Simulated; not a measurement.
# Eu3GaP3: one candidate of a structure search, part 2 of 2

The task: take a trial cell of Eu3GaP3 to zero force and stress.

DFT PBE, scalar-relativistic, plane waves, PAW. Earlier steps stand in the parts before.

### 4 Relaxation on the finer mesh

The end of the coarse run is made exact in the group found at a tolerance of 0.06 Å and reduced to its primitive cell.

input.yaml

```yaml
crystal:
  lattice:
    - [5.8899763653, 0.0, 0.0]
    - [0.0, 5.8899763653, 0.0]
    - [0.0, 0.0, 5.8899763653]
  atoms:
    - { symbol: Eu, position: [0.5, 0.5, 0.0], spin: 7.27 }
    - { symbol: Eu, position: [0.0, 0.5, 0.5], spin: 7.27 }
    - { symbol: Eu, position: [0.5, 0.0, 0.5], spin: 7.27 }
    - { symbol: Ga, position: [0.5, 0.5, 0.5], spin: 0.59 }
    - { symbol: P, position: [0.5, 0.0, 0.0], spin: -0.18 }
    - { symbol: P, position: [0.0, 0.5, 0.0], spin: -0.18 }
    - { symbol: P, position: [0.0, 0.0, 0.5], spin: -0.18 }
basis:
  ecutwfc: 420
kpoints:
  mp_grid: { grid: [6, 6, 6] }
hamiltonian:
  xc: pbe
scf:
  occupations: { method: gaussian, width: 0.1 }
output:
  forces: true
  stress: true
  eigenvalues: true
  populations: true
  write_density: true
  write_potential: true
  elf: true
  volumetric_format: npy
magnetization:
  spin_polarized: true
relax:
  adjacent_minimum: "off"
  f_tol: 0.01
  max_steps: 80
  cell: { stress_tol: 0.05 }
```

Started as:

```
> dft run input.yaml --threads 1 --pin off --max-ram 2048MiB --backend cpu --events-out ev --progress --plain --runs-dir out
```

Standard output:

```text
Warning: where an SCF of this run starts from atoms to list the orders of its open shells, Eu (sites 0, 1, 2, from 0) starts with 6.32 μB on its 4f shell and 0.68 μB on its 5d shell, in the place of the 7.27 μB that the deck gives it: its open shells can hold no more by Hund's first rule. To start from spheres of the given moment, type scf.initial_density.shell_occupations: []
Warning: RAYON_NUM_THREADS=1 ignored (pool sized by the plan → 1); use --threads N
Eu: projections on atomic orbitals take those of the free atom [Kr 4d10] 4f7 5s2 5p6 5d0 6s2, of charge +0.00 (hamiltonian.pseudopotentials.projection_atoms); the dataset's partial waves leave at most 1.0e-3 of an orbital's norm unspanned inside its sphere
[... 10 set-up lines as earlier in the session ...]
Crystal: 7 atoms, lattice volume = 204.334 Å³
Basis set: ecut = 420 eV, 3911 PW (Γ), exchange–correlation on 80×80×80 points (8 copies of the dense FFT grid, shifted against one another)
Bands: 62, of which v1, the nominal top of the filled ones, is band 40 counted from 1 (39 counted from 0)
[... 1 set-up line as earlier in the session ...]
Space group: Pm-3m (ITA 221), of the structure as read, at distance tolerance 5.9e-5 Å
Magnetic group: BNS 221.92 (UNI 1594), of the structure as read, at distance tolerance 5.9e-5 Å
k-points: 20 of 216
[... 8 set-up lines as earlier in the session ...]
Starting moments: Σ|m| = 22.94 μB on 7 of 7 sites
[... 2 set-up lines as earlier in the session ...]
iter 1 solved again at ethr=2.39e-3 eV; its pass at ethr=3.10e-3 eV (dr2=1.89e0 eV) is discarded
SCF iter   1: F=—  HF=-32346.719528 eV  |F-HF|=—  |Δ(HF+E_count)|=         —  Δρ=2.74e-2 (↑2.74e-2 ↓1.94e-2)  dr2=1.89e0  dr2_m=7.09e-1  M=21.077 μB ∫|m|=21.544 μB  β_m=0.30  ethr=2.39e-3  ⟨swp⟩=1.1  Hψ=13757  notcnv=0
Mixer restart at iter 1: flushing history
preconditioner: auto → Kerker (q_TF=auto, 2.329 Å⁻¹)  [metal: Δε(μ)=0.005 eV  Ē_g=11.508 eV  σ=0.100 eV  W_gap=0.03  n_scr=32 (ndim 8)  ℏωp=22.2 eV  f_vac=0.019  D(μ)=15.44/eV (n_scr^D=178)]
spin=Collinear: Kerker preconditioning applied to the charge; magnetization (m = ρ↑ − ρ↓) channel mixes plain (no charge-response kernel on spin).
SCF iter   2: F=—  HF=-32348.321663 eV  |F-HF|=—  |Δ(HF+E_count)|=    1.60e0  Δρ=1.75e-2 (↑1.75e-2 ↓1.43e-2)  dr2=1.08e0  dr2_m=2.93e-1  M=20.992 μB ∫|m|=21.508 μB  β_m=0.52  ethr=2.39e-3  ⟨swp⟩=3.0  Hψ=4164  notcnv=0
SCF iter   3: F=—  HF=-32350.332228 eV  |F-HF|=—  |Δ(HF+E_count)|=    2.01e0  Δρ=8.92e-3 (↑8.92e-3 ↓5.40e-3)  dr2=3.97e-1  dr2_m=4.81e-2  M=21.038 μB ∫|m|=21.673 μB  β_m=0.63  ethr=1.37e-3  ⟨swp⟩=3.1  Hψ=4455  notcnv=0  defer=76
SCF iter   4: F=—  HF=-32350.541425 eV  |F-HF|=—  |Δ(HF+E_count)|=   2.09e-1  Δρ=2.93e-3 (↑2.57e-3 ↓2.93e-3)  dr2=9.14e-2  dr2_m=4.14e-3  M=21.180 μB ∫|m|=21.948 μB  β_m=0.81  ethr=5.03e-4  ⟨swp⟩=3.2  Hψ=5004  notcnv=0  defer=213
SCF iter   5: F=—  HF=-32350.618597 eV  |F-HF|=—  |Δ(HF+E_count)|=         —  Δρ=2.15e-3 (↑2.15e-3 ↓1.02e-3)  dr2=2.96e-2  dr2_m=2.28e-3  M=21.429 μB ∫|m|=22.242 μB  β_m=0.81  ethr=1.16e-4  ⟨swp⟩=2.5  Hψ=4554  notcnv=0  defer=218
Mixer restart at iter 5: flushing history
SCF iter   6: F=—  HF=-32350.631659 eV  |F-HF|=—  |Δ(HF+E_count)|=   1.31e-2  Δρ=1.11e-3 (↑1.11e-3 ↓6.48e-4)  dr2=8.38e-3  dr2_m=6.88e-4  M=21.489 μB ∫|m|=22.302 μB  β_m=0.75  ethr=3.75e-5  ⟨swp⟩=2.1  Hψ=4581  notcnv=0  defer=230
SCF iter   7: F=—  HF=-32350.630434 eV  |F-HF|=—  |Δ(HF+E_count)|=   1.22e-3  Δρ=1.04e-3 (↑1.04e-3 ↓5.30e-4)  dr2=7.53e-3  dr2_m=5.96e-4  M=21.539 μB ∫|m|=22.354 μB  β_m=0.75  ethr=1.06e-5  ⟨swp⟩=2.0  Hψ=4425  notcnv=0  defer=229
SCF iter   8: F=—  HF=-32350.631358 eV  |F-HF|=—  |Δ(HF+E_count)|=   9.23e-4  Δρ=4.16e-4 (↑4.16e-4 ↓3.21e-4)  dr2=1.83e-3  dr2_m=7.01e-5  M=21.592 μB ∫|m|=22.434 μB  β_m=0.87  ethr=9.54e-6  ⟨swp⟩=2.0  Hψ=4634  notcnv=0  defer=231
SCF iter   9: F=—  HF=-32350.632466 eV  |F-HF|=—  |Δ(HF+E_count)|=   1.11e-3  Δρ=2.08e-4 (↑1.71e-4 ↓2.08e-4)  dr2=5.75e-4  dr2_m=7.83e-6  M=21.577 μB ∫|m|=22.430 μB  β_m=0.94  ethr=2.32e-6  ⟨swp⟩=2.0  Hψ=3788  notcnv=0  defer=230
SCF iter  10: F=—  HF=-32350.632589 eV  |F-HF|=—  |Δ(HF+E_count)|=   1.22e-4  Δρ=1.74e-4 (↑1.74e-4 ↓1.40e-4)  dr2=1.90e-4  dr2_m=7.38e-6  M=21.576 μB ∫|m|=22.433 μB  β_m=0.78  ethr=7.28e-7  ⟨swp⟩=2.0  Hψ=3523  notcnv=0  defer=231
SCF iter  11: F=—  HF=-32350.632667 eV  |F-HF|=—  |Δ(HF+E_count)|=   7.78e-5  Δρ=7.74e-5 (↑7.74e-5 ↓6.19e-5)  dr2=8.54e-5  dr2_m=2.15e-6  M=21.581 μB ∫|m|=22.439 μB  β_m=0.89  ethr=2.41e-7  ⟨swp⟩=2.0  Hψ=3478  notcnv=0  defer=230
SCF iter  12: F=—  HF=-32350.631492 eV  |F-HF|=—  |Δ(HF+E_count)|=   1.17e-3  Δρ=3.09e-5 (↑2.73e-5 ↓3.09e-5)  dr2=2.92e-5  dr2_m=2.86e-7  M=21.579 μB ∫|m|=22.438 μB  β_m=0.95  ethr=1.08e-7  ⟨swp⟩=2.0  Hψ=4098  notcnv=0  defer=230
SCF iter  13: F=—  HF=-32350.631502 eV  |F-HF|=—  |Δ(HF+E_count)|=   9.33e-6  Δρ=2.39e-5 (↑2.39e-5 ↓1.09e-5)  dr2=2.07e-6  dr2_m=2.96e-7  M=21.577 μB ∫|m|=22.437 μB  β_m=0.97  ethr=3.70e-8  ⟨swp⟩=2.5  Hψ=3920  notcnv=0  defer=232
SCF iter  14: F=—  HF=-32350.631504 eV  |F-HF|=—  |Δ(HF+E_count)|=   2.34e-6  Δρ=7.62e-6 (↑7.62e-6 ↓2.93e-6)  dr2=2.65e-7  dr2_m=2.21e-8  M=21.578 μB ∫|m|=22.438 μB  β_m=0.99  ethr=2.62e-9  ⟨swp⟩=2.0  Hψ=3815  notcnv=0  defer=230
SCF iter  15: F=—  HF=-32350.631504 eV  |F-HF|=—  |Δ(HF+E_count)|=   2.09e-7  Δρ=1.58e-6 (↑1.58e-6 ↓1.58e-6)  dr2=2.45e-8  dr2_m=2.04e-9  M=21.578 μB ∫|m|=22.438 μB  β_m=0.99  ethr=3.35e-10  ⟨swp⟩=2.1  Hψ=4071  notcnv=0  defer=230
SCF iter  16: F=-32350.631504 eV  HF=-32350.631504 eV  |F-HF|=8.00e-9  |Δ(HF+E_count)|=   3.41e-8  Δρ=1.91e-6 (↑1.91e-6 ↓4.37e-7)  dr2=8.01e-9  dr2_m=1.76e-9  M=21.578 μB ∫|m|=22.438 μB  ethr=3.10e-11  ⟨swp⟩=17.2  Hψ=21295  notcnv=0
SCF 1 converged in 16 iterations: F = -32350.631504 eV  dr2 = 8.01e-9
relax step   1: F+E_penalty+E_count = -32350.63150408 eV  Δ(F+E_penalty+E_count) = +0.000e0 eV  max|allowed force component| = 5.300e-29 eV/Å  Δτ_max = 0.0000 Å  P = +0.437 GPa  Ω = 204.334 Å³  (16 SCF iters, dr2 threshold 1.00e-7 eV, accepted)
[... 20 lines left out ...]
relax step   2: F+E_penalty+E_count = -32350.63374913 eV  Δ(F+E_penalty+E_count) = -2.245e-3 eV  max|allowed force component| = 3.388e-29 eV/Å  Δτ_max = 0.0000 Å  P = -0.107 GPa  Ω = 207.206 Å³  energy of the carried Pulay correction = -6.585e-4 eV  (11 SCF iters, dr2 threshold 4.78e-7 eV, accepted)
[... 17 lines left out ...]
relax step   3: F+E_penalty+E_count = -32350.63407360 eV  Δ(F+E_penalty+E_count) = -3.245e-4 eV  max|allowed force component| = 2.252e-29 eV/Å  Δτ_max = 0.0000 Å  P = -0.002 GPa  Ω = 206.635 Å³  energy of the carried Pulay correction = -5.282e-4 eV  (11 SCF iters, dr2 threshold 2.86e-8 eV, accepted)
[... 16 lines left out ...]
relax step   4: F+E_penalty+E_count = -32350.63462840 eV  Δ(F+E_penalty+E_count) = -5.548e-4 eV  max|allowed force component| = 1.692e-29 eV/Å  Δτ_max = 0.0000 Å  P = -0.001 GPa  Ω = 206.635 Å³  stress off target by 1.49e-3 GPa  SCF on the basis re-selected at this cell (its energy is not comparable with the rows above)  (11 SCF iters)
basis re-selected at this cell: Δ(F+E_penalty+E_count) = -5.548e-4 eV, ΔP = +0.000 GPa vs the last step (what re-selecting the basis moved, of the pressure what is left beyond the Pulay correction that the steps carried, after the strain that the cell walked since its last selection, with what the two solves' SCF thresholds leave and, on support functions, any second-order correction that the steps lacked; it is no measure of the basis error at this ecutwfc). This SCF's stress stands 1.49e-3 GPa from its target on what of the cell is left free (relax.cell.stress_tol is 5.00e-2 GPa) and its largest allowed force component is 1.69e-29 eV/Å (relax.f_tol is 1.00e-2 eV/Å): within both
SCF converged after 11 iterations
Magnetization: 21.5920 μB (50.2960 up, 28.7040 down)
Absolute magnetization: 22.4694 μB (∫|ρ↑−ρ↓|, with the PAW one-centre terms)
Spin contamination: 0.5510 ħ² per cell (⟨S²⟩ above its minimum at these occupations)
Per-site moments (μB) at R_I (Å): [(6.6360788304359755, 1.2193504394463996), (6.63607883043597, 1.2193504394463996), (6.636078830435969, 1.2193504394463996), (0.6141929592006186, 1.2193504394463996), (-0.12116871203906358, 1.2193504394463996), (-0.12116871203906321, 1.2193504394463996), (-0.12116871203906628, 1.2193504394463996)]
Free energy (F): -32350.634628 eV
Harris-Foulkes:  -32350.634628 eV  (|F-HF|=3.27e-11)
Internal energy: -32350.584430 eV  (E = F + TS)
E sigma→0 (E₀):  -32350.609529 eV
Entropy (-TS):   -0.050198 eV (-7.171 meV/atom)
Fermi energy:    7.155786 eV
--- Per-component energies (eV) ---
  E_band       = -249.494267
  E_kinetic    = 1395.045760
  E_local      = -9958.119760  (includes V_loc(G=0)·N_el)
  E_nonlocal   = 1891.589593
  E_hartree    = 4166.419482
  E_xc         = -793.827140
  E_vxc        = -859.113879  (∫ρ·V_xc dr)
  E_paw        = -22827.433149  (= ΣΔE_a)
  E_vpaw       = -1051.734487  (= ΣTr[D̂ρ^β])
  E_aug_tail   = -0.000095  (compensation charges beyond the density's cutoff)
  E_ewald      = -6224.259122
  E_smearing   = -0.050198  (= −TS)
  E_closure    = -0.000000  (closes the sum)
  Σ components = -32350.634628   (vs F -32350.634628, Δ=0.00e0)
--- Forces (eV/Å), atoms counted from 1 ---
  atom   1  Eu     0.00000000    -0.00000000     0.00000000
  atom   2  Eu    -0.00000000     0.00000000     0.00000000
  atom   3  Eu    -0.00000000    -0.00000000    -0.00000000
  atom   4  Ga     0.00000000     0.00000000    -0.00000000
  atom   5  P      0.00000000    -0.00000000     0.00000000
  atom   6  P      0.00000000     0.00000000     0.00000000
  atom   7  P      0.00000000    -0.00000000    -0.00000000
  max |Σ_I F_I| component: 2.88e-29 eV/Å
--- Stress (GPa, compression-positive) ---
       -0.001492      -0.000000       0.000000
        0.000000      -0.001492       0.000000
        0.000000       0.000000      -0.001492
  P = ⅓ Tr σ = -0.0015 GPa (-0.015 kbar)
--- Band table (eV; the first three rows and the last of 40) ---
  k-point 0 ↑: bands = ["-33.8373", "-33.8236", "-33.8236", "-12.7312", "-12.7312", "-12.7312", "-12.4557", "-12.4557", "-12.4557", "-12.4503", "-12.4503", "-12.4503", "-7.8724", "-7.8724", "-7.8297", "-7.8297", "-7.8297", "-2.1448", "-1.4648", "-1.4648", "0.1230", "5.6115", "5.6115", "5.6115", "6.3217", "6.3217", "6.3217", "6.4655", "6.4655", "6.4655", "6.5142", "6.5142", "6.5142", "6.7406", "6.7670", "6.7670", "6.7670", "6.7741", "6.7741", "6.7741", "6.8073", "6.8073", "6.8073", "6.8240", "6.8240", "7.5961", "7.5961", "7.5961", "7.6869", "7.6869", "7.6869", "7.8849", "7.8849", "7.8849", "9.0934", "9.0934", "9.0934", "10.2660", "10.2660", "10.2660", "10.3229", "10.3229"]
[... 3 lines left out ...]
--- Relaxed structure (3 steps of the walk, 3 accepted, 1 SCFs on fresh bases) ---
  F+E_penalty+E_count = -32350.63462840 eV   max|allowed force component| = 1.692e-29 eV/Å   (the final SCF, on the basis selected at the relaxed cell)
  cell:  # Å, volume = 206.6349 Å³
    - [5.91200213064921, -2.246918268451775e-34, 2.5679065925163143e-34]
    - [-9.62964972193618e-35, 5.91200213064921, 0.0]
    - [2.5679065925163143e-34, 0.0, 5.91200213064921]
  atoms:
    - { symbol: Eu, position: [0.5, 0.5, 1.0762421658128244e-46] }
    - { symbol: Eu, position: [-2.3670886284930815e-45, 0.5, 0.5] }
    - { symbol: Eu, position: [0.5, 2.3720786802068236e-47, 0.5] }
    - { symbol: Ga, position: [0.5, 0.5, 0.5] }
    - { symbol: P, position: [0.5, -1.8693316382384816e-46, -7.080955546447254e-47] }
    - { symbol: P, position: [-4.2413568631511034e-46, 0.5, 8.496871739711518e-48] }
    - { symbol: P, position: [-3.844852218408926e-46, 1.1293758687366557e-46, 0.5] }
--- Löwdin populations: 7 sites ---
  site symbol       q [e]    m [muB]
     0     Eu     16.8820     7.0437
     1     Eu     16.8820     7.0437
     2     Eu     16.8820     7.0437
     3     Ga     13.1234     1.0330
     4      P      5.0387    -0.2073
     5      P      5.0387    -0.2073
     6      P      5.0387    -0.2073
  spilling = 0.001446 (of n_electrons = 79.000000)
```

Run time: 4.1 min. Hardware: 1 thread of Arm Neoverse V1, shared host; peak memory 0.74 GiB.

The steps of the relaxation:

| step | E - E(step 1) (eV/cell) | largest force component (eV/Å) | pressure (GPa) | volume (Å³) |
| --- | --- | --- | --- | --- |
| 1 | 0.0000 | 0.0000 | 0.44 | 204.33 |
| 2 | -0.0022 | 0.0000 | -0.11 | 207.21 |
| 3 | -0.0026 | 0.0000 | 0.00 | 206.63 |
| 4 | -0.0031 | 0.0000 | 0.00 | 206.63 |

Step 1 is the start. Step 4 repeats the geometry before it on a plane-wave basis chosen anew for that cell, so its energy need not be comparable with the rows above.

|  | before | after | change |
| --- | --- | --- | --- |
| a (Å) | 5.890 | 5.912 | +0.4 % |
| b (Å) | 5.890 | 5.912 | +0.4 % |
| c (Å) | 5.890 | 5.912 | +0.4 % |
| volume (Å³/atom) | 29.19 | 29.52 | +1.1 % |
| shortest distance (Å) | 2.945 | 2.956 | +0.4 % |
| space group (0.01 Å) | Pm-3m | Pm-3m | same |

The run keeps the 48 symmetry operations of the start, so it could not have lowered the symmetry.

By site:

| atom | moment in the atom's sphere (μB) | Löwdin electrons |
| --- | --- | --- |
| Eu1 | 6.64 | 16.88 |
| Eu2 | 6.64 | 16.88 |
| Eu3 | 6.64 | 16.88 |
| Ga4 | 0.61 | 13.12 |
| P5 | -0.12 | 5.04 |
| P6 | -0.12 | 5.04 |
| P7 | -0.12 | 5.04 |

Density in a lattice plane of the grid's cell (edges 5.91 and 5.91 Å, at 0.500 of the third edge), which holds Eu and Ga and P.

Ten even steps from '0' (0.03 e/Å³) to '9' (51.84 e/Å³):
```
000000000001210000000000
000000000000000000000000
000000000000000000000000
000000000000000000000000
000000000000000000000000
000000000000000000000000
000000000000000000000000
000000000000000000000000
210000000002420000000001
221000000015951000000012
210000000002420000000001
000000000000000000000000
000000000000000000000000
000000000000000000000000
000000000000000000000000
000000000000000000000000
000000000000000000000000
000000000000000000000000
000000000001210000000000
000000000012221000000000
```
Columns run along the first of these edges and rows up along the second, over one cell in 24 and 20 even steps from the bottom left corner. Atoms in the plane (fractional): Eu at (0.50, 0.00), Eu at (1.00, 0.50), Ga at (0.50, 0.50), P at (1.00, 0.00).

ELF in the same plane.

Values, 12 rows by 12 columns:
```
0.44 0.81 0.86 0.28 0.39 0.78 0.66 0.78 0.39 0.28 0.86 0.81
0.87 0.86 0.76 0.25 0.09 0.42 0.62 0.42 0.09 0.25 0.76 0.86
0.29 0.28 0.25 0.20 0.19 0.21 0.23 0.21 0.19 0.20 0.25 0.28
0.59 0.39 0.09 0.19 0.53 0.42 0.37 0.42 0.53 0.19 0.09 0.39
0.67 0.78 0.42 0.21 0.42 0.26 0.12 0.26 0.42 0.21 0.42 0.78
0.00 0.66 0.62 0.23 0.37 0.12 0.57 0.12 0.37 0.23 0.62 0.66
0.67 0.78 0.42 0.21 0.42 0.26 0.12 0.26 0.42 0.21 0.42 0.78
0.59 0.39 0.09 0.19 0.53 0.42 0.37 0.42 0.53 0.19 0.09 0.39
0.29 0.28 0.25 0.20 0.19 0.21 0.23 0.21 0.19 0.20 0.25 0.28
0.87 0.86 0.76 0.25 0.09 0.42 0.62 0.42 0.09 0.25 0.76 0.86
0.44 0.81 0.86 0.28 0.39 0.78 0.66 0.78 0.39 0.28 0.86 0.81
0.02 0.44 0.87 0.29 0.59 0.67 0.00 0.67 0.59 0.29 0.87 0.44
```
Columns run along the first of these edges and rows up along the second, over one cell in 12 and 12 even steps from the bottom left corner. Atoms in the plane (fractional): Eu at (0.50, 0.00), Eu at (1.00, 0.50), Ga at (0.50, 0.50), P at (1.00, 0.00).

Both are smooth fields of the valence electrons: close to the nuclei they are not physical.

Spin density (up less down) in a lattice plane of the grid's cell (edges 5.91 and 5.91 Å, at 0.500 of the third edge), which holds Eu and Ga and P.

Ten even steps from '0' (-0.02 e/Å³) to '9' (17.09 e/Å³):
```
000000000013531000000000
000000000000100000000000
000000000000000000000000
000000000000000000000000
000000000000000000000000
000000000000000000000000
000000000000000000000000
100000000000000000000000
531000000000000000000013
962000000000000000000026
531000000000000000000013
100000000000000000000000
000000000000000000000000
000000000000000000000000
000000000000000000000000
000000000000000000000000
000000000000000000000000
000000000000100000000000
000000000013531000000000
000000000026962000000000
```
Columns run along the first of these edges and rows up along the second, over one cell in 24 and 20 even steps from the bottom left corner. Atoms in the plane (fractional): Eu at (0.50, 0.00), Eu at (1.00, 0.50), Ga at (0.50, 0.50), P at (1.00, 0.00).

Outside the cores ELF peaks at 0.89 in the shell around P, 0.9 Å from P; 0.56 beside Ga, off the lines to its neighbours, 1.4 Å from Ga.

### 5 Changed: dispersion d4, mixing.algorithm broyden, mixing.beta 0.1

input.yaml

```yaml
crystal:
  lattice:
    - [5.9120021306, 0.0, 0.0]
    - [0.0, 5.9120021306, 0.0]
    - [0.0, 0.0, 5.9120021306]
  atoms:
    - { symbol: Eu, position: [0.5, 0.5, 0.0], spin: 7.27 }
    - { symbol: Eu, position: [0.0, 0.5, 0.5], spin: 7.27 }
    - { symbol: Eu, position: [0.5, 0.0, 0.5], spin: 7.27 }
    - { symbol: Ga, position: [0.5, 0.5, 0.5], spin: 0.59 }
    - { symbol: P, position: [0.5, 0.0, 0.0], spin: -0.18 }
    - { symbol: P, position: [0.0, 0.5, 0.0], spin: -0.18 }
    - { symbol: P, position: [0.0, 0.0, 0.5], spin: -0.18 }
basis:
  ecutwfc: 420
kpoints:
  mp_grid: { grid: [6, 6, 6] }
hamiltonian:
  xc: pbe
  dispersion: d4
scf:
  occupations: { method: gaussian, width: 0.1 }
  mixing: { algorithm: broyden, beta: 0.1 }
output:
  forces: true
  eigenvalues: true
  stress: true
magnetization:
  spin_polarized: true
```

Started as:

```
> dft run input.yaml --threads 1 --pin off --max-ram 2048MiB --backend cpu --events-out ev --progress --plain --runs-dir out
```

Standard output, cut to the lines that bear on the results:

```text
Warning: where an SCF of this run starts from atoms to list the orders of its open shells, Eu (sites 0, 1, 2, from 0) starts with 6.32 μB on its 4f shell and 0.68 μB on its 5d shell, in the place of the 7.27 μB that the deck gives it: its open shells can hold no more by Hund's first rule. [...]
Warning: RAYON_NUM_THREADS=1 ignored (pool sized by the plan → 1); use --threads N
[...]
[... 5 set-up lines as earlier in the session ...]
[...]
Crystal: 7 atoms, lattice volume = 206.635 Å³
Basis set: ecut = 420 eV, 3959 PW (Γ), exchange–correlation on 80×80×80 points (8 copies of the dense FFT grid, shifted against one another)
Bands: 62, of which v1, the nominal top of the filled ones, is band 40 counted from 1 (39 counted from 0)
[... 1 set-up line as earlier in the session ...]
[...]
SCF converged after 46 iterations
Magnetization: 21.5926 μB (50.2963 up, 28.7037 down)
Absolute magnetization: 22.4688 μB (∫|ρ↑−ρ↓|, with the PAW one-centre terms)
Spin contamination: 0.5506 ħ² per cell (⟨S²⟩ above its minimum at these occupations)
[...]
Free energy (F): -32352.551263 eV
[...]
E sigma→0 (E₀):  -32352.526166 eV
Entropy (-TS):   -0.050194 eV (-7.171 meV/atom)
Fermi energy:    7.155789 eV
[...]
--- Forces (eV/Å), atoms counted from 1 ---
  atom   1  Eu     0.00000000    -0.00000000    -0.00000000
  atom   2  Eu     0.00000000    -0.00000000    -0.00000000
  atom   3  Eu    -0.00000000    -0.00000000    -0.00000000
  atom   4  Ga     0.00000000    -0.00000000    -0.00000000
  atom   5  P     -0.00000000     0.00000000    -0.00000000
  atom   6  P     -0.00000000     0.00000000     0.00000000
  atom   7  P     -0.00000000     0.00000000    -0.00000000
[...]
--- Stress (GPa, compression-positive) ---
       -1.600560       0.000000      -0.000000
       -0.000000      -1.600560       0.000000
        0.000000       0.000000      -1.600560
  P = ⅓ Tr σ = -1.6006 GPa (-16.006 kbar)
--- Band table (eV; the first three rows and the last of 40) ---
[...]
```

It took 2.5 min on 1 thread of Arm Neoverse V1, shared host; peak memory 0.73 GiB.

| run | ending | energy change | pressure (GPa) | gap (eV) | abs. moment (μB) | force (eV/Å) | cycles | time |
| --- | --- | --- | --- | --- | --- | --- | --- | --- |
| step 4 | converged | 0 | 0.0 | 0.00 | 22.47 | 0.00 | - | 4.1 min |
| variant | converged | -273.8 meV/atom (offset of the dispersion model) | -1.6 | 0.00 | 22.47 | 0.00 | 46 | 2.5 min |

Changing the dispersion term and mixing moves the energy by -273.8 meV/atom, and the pressure goes from 0.0 to -1.6 GPa. The dispersion term adds attraction between atoms and pulls the pressure down.

### 6 Outcome

This closing draws on all 2 parts. Changes of volume or cell count from the first structure of part 1.

| quantity | value |
| --- | --- |
| symmetry at the end (tolerance 0.05 Å) | space group Pm-3m (No. 221) |
| conventional cell | a = 5.912 Å, b = 5.912 Å, c = 5.912 Å, α = 90.00°, β = 90.00°, γ = 90.00° |
| volume | 29.52 Å³/atom |
| energy over the elements, black P | -0.17 eV/atom |
| gap on the mesh | none (metal) |
| total moment | 21.59 μB/cell |

**Reading.** The space group Pm-3m (No. 221) is kept, and the volume per atom grows by 19.7 % from the first guess. A negative formation energy is needed for stability but isn't enough; other structures and compounds were not set against it here. No finished test with a distortion of lower symmetry is shown, so the end may be a saddle point. The runs treat Eu without spin-orbit coupling. The open f shell has no Hubbard U here, which places its levels poorly. Other magnetic orders were not searched.
